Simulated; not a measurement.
**C2H6O2Si: energies of removing a hydrogen in Python**

Wanted for C2H6O2Si: energies of removing a hydrogen. SMILES: O=COC[SiH3].

Computed with an electronic-structure code, driven from Python. Level of theory: r2SCAN0/cc-pVDZ.

### Step 1. The system

Bond lengths: O1–C2 1.181 Å, C2–O3 1.356 Å, O3–C4 1.372 Å, C4–Si5 1.915 Å, C2–H6 1.113 Å, C4–H7 1.071 Å, C4–H8 1.111 Å, Si5–H9 1.528 Å, Si5–H10 1.463 Å, Si5–H11 1.471 Å. Angles (14 of 16 angles, heavy atoms first): O1–C2–O3 125.3°, C2–O3–C4 119.6°, O3–C4–Si5 117.7°, O1–C2–H6 124.5°, O3–C2–H6 110.2°, O3–C4–H7 110.6°, O3–C4–H8 108.9°, Si5–C4–H7 107.2°, Si5–C4–H8 106.7°, C4–Si5–H9 110.2°, C4–Si5–H10 107.8°, C4–Si5–H11 111.3°, H7–C4–H8 104.9°, H9–Si5–H10 107.8°.

No structure file is read: the coordinates are typed or built in the script.

### Step 2. Script

bde.py

```python
import dft as az

params = {
    "basis": "cc-pVDZ",
    "xc": "r2scan0",
}


def total_energy(molecule, charge=0, unpaired=0):
    calc = (
        molecule.calculation()
        .basis(gaussian=params["basis"])
        .functional(params["xc"])
        .scf(lower_state_search="light")
    )
    if charge:
        calc = calc.charge(charge)
    if unpaired:
        calc = calc.spin("collinear", total=unpaired)
    return calc.run(threads=1).report["free_energy_ev"]

def without(molecule, index):
    rest = az.Crystal.molecule()
    for i, site in enumerate(molecule.cartesian_sites):
        if i != index:
            rest = rest.atom(site.symbol, site.position_ang)
    return rest


def main() -> None:
    geometry_ang = [
        ("O", (-0.3397, 0.4481, 2.2029)),
        ("C", (0.7412, 0.6103, 1.755)),
        ("O", (1.201, 0.0668, 0.6005)),
        ("C", (0.3782, -0.7418, -0.1423)),
        ("Si", (-0.8071, 0.099, -1.39)),
        ("H", (1.5404, 1.2151, 2.2401)),
        ("H", (0.9521, -1.4644, -0.6869)),
        ("H", (-0.2557, -1.341, 0.5465)),
        ("H", (-1.6738, 1.137, -0.6788)),
        ("H", (0.0097, 0.8005, -2.3809)),
        ("H", (-1.6809, -0.8867, -2.0456)),
    ]
    geometry = az.Crystal.molecule()
    for symbol, xyz in geometry_ang:
        geometry = geometry.atom(symbol, xyz)

    whole = total_energy(geometry, 0)
    hydrogen = total_energy(az.Crystal.molecule().atom("H", (0, 0, 0)), 0, 1)
    print(f"E(molecule) = {whole:.5f} eV, E(H) = {hydrogen:.5f} eV")
    for index in [5, 7, 10]:
        radical = total_energy(without(geometry, index), 0, 1)
        print(f"H{index}: homolysis {96.485332 * (radical + hydrogen - whole):.1f} kJ/mol")


if __name__ == "__main__":
    main()
```

### Step 3. Launch

Started as:

```console
$ python bde.py
```

The log of the run:

```text
E(molecule) = -14138.16083 eV, E(H) = -13.58463 eV
H5: homolysis 430.3 kJ/mol
H7: homolysis 426.6 kJ/mol
H10: homolysis 381.4 kJ/mol
```

It took 50 s on 1 thread of Arm Neoverse V1, shared host; peak memory 0.37 GiB.

### Step 4. What the script built

Run 5 starts from these 10 atoms:

```xyz
10

O    -0.340    0.448    2.203
C     0.741    0.610    1.755
O     1.201    0.067    0.601
C     0.378   -0.742   -0.142
Si   -0.807    0.099   -1.390
H     1.540    1.215    2.240
H     0.952   -1.464   -0.687
H    -0.256   -1.341    0.546
H    -1.674    1.137   -0.679
H     0.010    0.800   -2.381
```

Lines on the test bed's own set-up are left out of the output.

### Step 5. What each run gave

The 5 runs, in the order started:

```tsv
run	system	unpaired or total moment	energy (eV)	<S²>	SCF cycles	CPU time (s)
1	C2H6O2Si	not set	-14138.1608	0.00	16	7
2	H	1	-13.5846	0.75	6	0.29
3	C2H5O2Si	1	-14120.1169	0.76	23	14
4	C2H5O2Si	1	-14120.1552	0.76	23	14
5	C2H5O2Si	1	-14120.6229	0.75	24	14
```

Totals carry meaning only in balanced differences at one level of theory.

### Step 6. Results

```
                                              quantity                               value
weakest bond to hydrogen among those tried (homolysis)  H10 (counted from 0), 381.4 kJ/mol
                                         runs compared                                   5
```

In words: Atoms are numbered as in the script, from 0. The fragments aren't relaxed and zero-point energy is left out, so these aren't bond dissociation enthalpies. All 5 runs converged (6 to 24 cycles). The geometry is a force-field or estimated start, not a minimum of this method, and the basis set is short of its limit. All parts are taken at fixed geometry, without zero-point energy.
